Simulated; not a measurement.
# Ga48N47: the cost of one run

Method: density functional theory, PAW datasets, plane waves.

### Step 1. The starting cell

95 atoms (48 Ga, 47 N); a = 9.548 Å, b = 11.025 Å, c = 10.371 Å, α = 90.00°, β = 90.00°, γ = 90.00°. All atoms were shaken off their sites by about 0.02 Å along each axis. Defect site 1: (0.500, 0.583, 0.438).

The runs, in order: (2) PBEsol relaxation at the single k point (¼, ¼, ¼), on 1 × NVIDIA H100 80GB HBM3 with 4 threads of AMD EPYC 7R13; (3) HSE06 single point at the single k point (¼, ¼, ¼), on 1 × NVIDIA H100 80GB HBM3 with 4 threads of AMD EPYC 7R13; (4) PBEsol band at the single k point (¼, ¼, ¼), on 1 × NVIDIA H100 80GB HBM3 with 4 threads of AMD EPYC 7R13; (5) HSE06 single point at the single k point (¼, ¼, ¼), on 1 × NVIDIA H100 80GB HBM3 with 4 threads of AMD EPYC 7R13.

### Step 2. Relaxing the atoms with PBEsol

File in.yaml:

```yaml
crystal:
  lattice:
    - [9.548238, 0.000000, 0.000000]
    - [0.000000, 11.025355, 0.000000]
    - [0.000000, 0.000000, 10.371236]
  atoms:
    - { symbol: Ga, position: [0.166825, 0.083503, 0.252148] }
    - { symbol: Ga, position: [0.162484, 0.085047, 0.753241] }
    - { symbol: Ga, position: [0.002774, 0.330066, 0.247511] }
    - { symbol: Ga, position: [0.002631, 0.330994, 0.749764] }
    - { symbol: Ga, position: [0.499781, 0.085907, 0.249546] }
    - { symbol: Ga, position: [0.502643, 0.082723, 0.747407] }
    - { symbol: Ga, position: [0.332213, 0.336007, 0.247698] }
    - { symbol: Ga, position: [0.332646, 0.333282, 0.748910] }
    - { symbol: Ga, position: [0.168679, 0.581926, 0.251361] }
    - { symbol: Ga, position: [0.166107, 0.583248, 0.756035] }
    - { symbol: Ga, position: [0.000816, 0.830206, 0.252259] }
    - { symbol: Ga, position: [0.996407, 0.836940, 0.750818] }
    - { symbol: Ga, position: [0.835185, 0.080454, 0.249548] }
    - { symbol: Ga, position: [0.833977, 0.084521, 0.749275] }
    - { symbol: Ga, position: [0.664842, 0.331459, 0.251418] }
    - { symbol: Ga, position: [0.663084, 0.332027, 0.749335] }
    - { symbol: Ga, position: [0.495811, 0.584523, 0.248799] }
    - { symbol: Ga, position: [0.496949, 0.583165, 0.748586] }
    - { symbol: Ga, position: [0.333496, 0.833370, 0.249242] }
    - { symbol: Ga, position: [0.332957, 0.832538, 0.748785] }
    - { symbol: Ga, position: [0.836486, 0.583615, 0.250674] }
    - { symbol: Ga, position: [0.832746, 0.583838, 0.750036] }
    - { symbol: Ga, position: [0.669081, 0.831612, 0.247794] }
    - { symbol: Ga, position: [0.664803, 0.831028, 0.750883] }
    - { symbol: Ga, position: [0.001397, 0.166375, 0.500743] }
    - { symbol: Ga, position: [0.002344, 0.167578, 0.004281] }
    - { symbol: Ga, position: [0.332462, 0.168565, 0.501121] }
    - { symbol: Ga, position: [0.332872, 0.165717, 0.000833] }
    - { symbol: Ga, position: [0.166805, 0.415307, 0.500968] }
    - { symbol: Ga, position: [0.165754, 0.413345, 0.003987] }
    - { symbol: Ga, position: [0.997238, 0.664526, 0.499568] }
    - { symbol: Ga, position: [0.995645, 0.666470, 0.003119] }
    - { symbol: Ga, position: [0.661937, 0.170426, 0.498424] }
    - { symbol: Ga, position: [0.665678, 0.164302, 0.997958] }
    - { symbol: Ga, position: [0.499892, 0.416598, 0.496957] }
    - { symbol: Ga, position: [0.499859, 0.418858, 0.001469] }
    - { symbol: Ga, position: [0.334873, 0.665586, 0.502583] }
    - { symbol: Ga, position: [0.332130, 0.663866, 0.001991] }
    - { symbol: Ga, position: [0.169507, 0.919467, 0.499909] }
    - { symbol: Ga, position: [0.166296, 0.915497, 0.001416] }
    - { symbol: Ga, position: [0.830227, 0.416231, 0.497742] }
    - { symbol: Ga, position: [0.835031, 0.419955, 0.995661] }
    - { symbol: Ga, position: [0.664728, 0.667941, 0.497966] }
    - { symbol: Ga, position: [0.667118, 0.666960, 0.997553] }
    - { symbol: Ga, position: [0.499196, 0.915487, 0.497734] }
    - { symbol: Ga, position: [0.503067, 0.917113, 0.003515] }
    - { symbol: Ga, position: [0.835837, 0.915390, 0.496601] }
    - { symbol: Ga, position: [0.831084, 0.916313, 0.997789] }
    - { symbol: N, position: [0.002748, 0.164778, 0.188562] }
    - { symbol: N, position: [0.999166, 0.169966, 0.686832] }
    - { symbol: N, position: [0.330694, 0.167215, 0.190766] }
    - { symbol: N, position: [0.331126, 0.169363, 0.685818] }
    - { symbol: N, position: [0.167171, 0.417055, 0.190537] }
    - { symbol: N, position: [0.169480, 0.418216, 0.688640] }
    - { symbol: N, position: [0.999063, 0.665734, 0.190215] }
    - { symbol: N, position: [0.996360, 0.666643, 0.688628] }
    - { symbol: N, position: [0.666240, 0.166290, 0.192612] }
    - { symbol: N, position: [0.670793, 0.168528, 0.688593] }
    - { symbol: N, position: [0.497480, 0.417393, 0.190637] }
    - { symbol: N, position: [0.502395, 0.419606, 0.688133] }
    - { symbol: N, position: [0.329167, 0.665042, 0.188805] }
    - { symbol: N, position: [0.329051, 0.666912, 0.685946] }
    - { symbol: N, position: [0.166986, 0.914980, 0.187471] }
    - { symbol: N, position: [0.165934, 0.916841, 0.686986] }
    - { symbol: N, position: [0.832846, 0.419953, 0.188562] }
    - { symbol: N, position: [0.836356, 0.415494, 0.686657] }
    - { symbol: N, position: [0.665762, 0.665043, 0.186815] }
    - { symbol: N, position: [0.667230, 0.663348, 0.689797] }
    - { symbol: N, position: [0.496786, 0.917369, 0.189510] }
    - { symbol: N, position: [0.500095, 0.915008, 0.688491] }
    - { symbol: N, position: [0.830542, 0.915661, 0.188571] }
    - { symbol: N, position: [0.833682, 0.914335, 0.686647] }
    - { symbol: N, position: [0.162215, 0.081791, 0.438567] }
    - { symbol: N, position: [0.167418, 0.086393, 0.939715] }
    - { symbol: N, position: [0.997509, 0.337258, 0.435395] }
    - { symbol: N, position: [0.999056, 0.331258, 0.938631] }
    - { symbol: N, position: [0.497616, 0.082038, 0.437089] }
    - { symbol: N, position: [0.502442, 0.083641, 0.940201] }
    - { symbol: N, position: [0.332472, 0.334029, 0.436145] }
    - { symbol: N, position: [0.333717, 0.335855, 0.934521] }
    - { symbol: N, position: [0.167872, 0.583603, 0.440102] }
    - { symbol: N, position: [0.166346, 0.582285, 0.938867] }
    - { symbol: N, position: [0.004654, 0.831548, 0.436597] }
    - { symbol: N, position: [0.000818, 0.833112, 0.936049] }
    - { symbol: N, position: [0.833739, 0.082525, 0.436908] }
    - { symbol: N, position: [0.835962, 0.080178, 0.937359] }
    - { symbol: N, position: [0.667584, 0.333613, 0.441716] }
    - { symbol: N, position: [0.666550, 0.333301, 0.937364] }
    - { symbol: N, position: [0.505037, 0.581937, 0.940913] }
    - { symbol: N, position: [0.334220, 0.835984, 0.440005] }
    - { symbol: N, position: [0.334913, 0.832060, 0.938852] }
    - { symbol: N, position: [0.831987, 0.582935, 0.439235] }
    - { symbol: N, position: [0.834880, 0.583013, 0.938234] }
    - { symbol: N, position: [0.667369, 0.831200, 0.437502] }
    - { symbol: N, position: [0.666776, 0.832591, 0.939529] }
  symmetry: { detect: false }
kpoints:
  mp_grid: { grid: [1, 1, 1], shift: [0.25, 0.25, 0.25] }
hamiltonian:
  xc: pbesol
total_charge: 3
scf:
  occupations: { method: fermi_dirac, width: 0.01 }
relax:
  f_tol: 0.03
  max_steps: 80
  escape_saddle: false
  adjacent_minimum: "off"
output:
  forces: true
  eigenvalues: true
  populations: true
  charged_corrections: { epsilon: 9.5 }
  write_density: true
  write_potential: true
  elf: true
  volumetric_format: npy
```

Started as:

```bash
$ dft run in.yaml --threads 4 --pin off --max-ram 42750MiB --runs-dir r --events-out ev --progress --plain --backend cuda --devices 0, --max-vram 37GiB
```

**Question.** How long does this run take on 1 × NVIDIA H100 80GB HBM3 with 4 threads of AMD EPYC 7R13, shared host, and how much memory does it need?

About 14 s, with a peak of 1.6 GiB on the host.
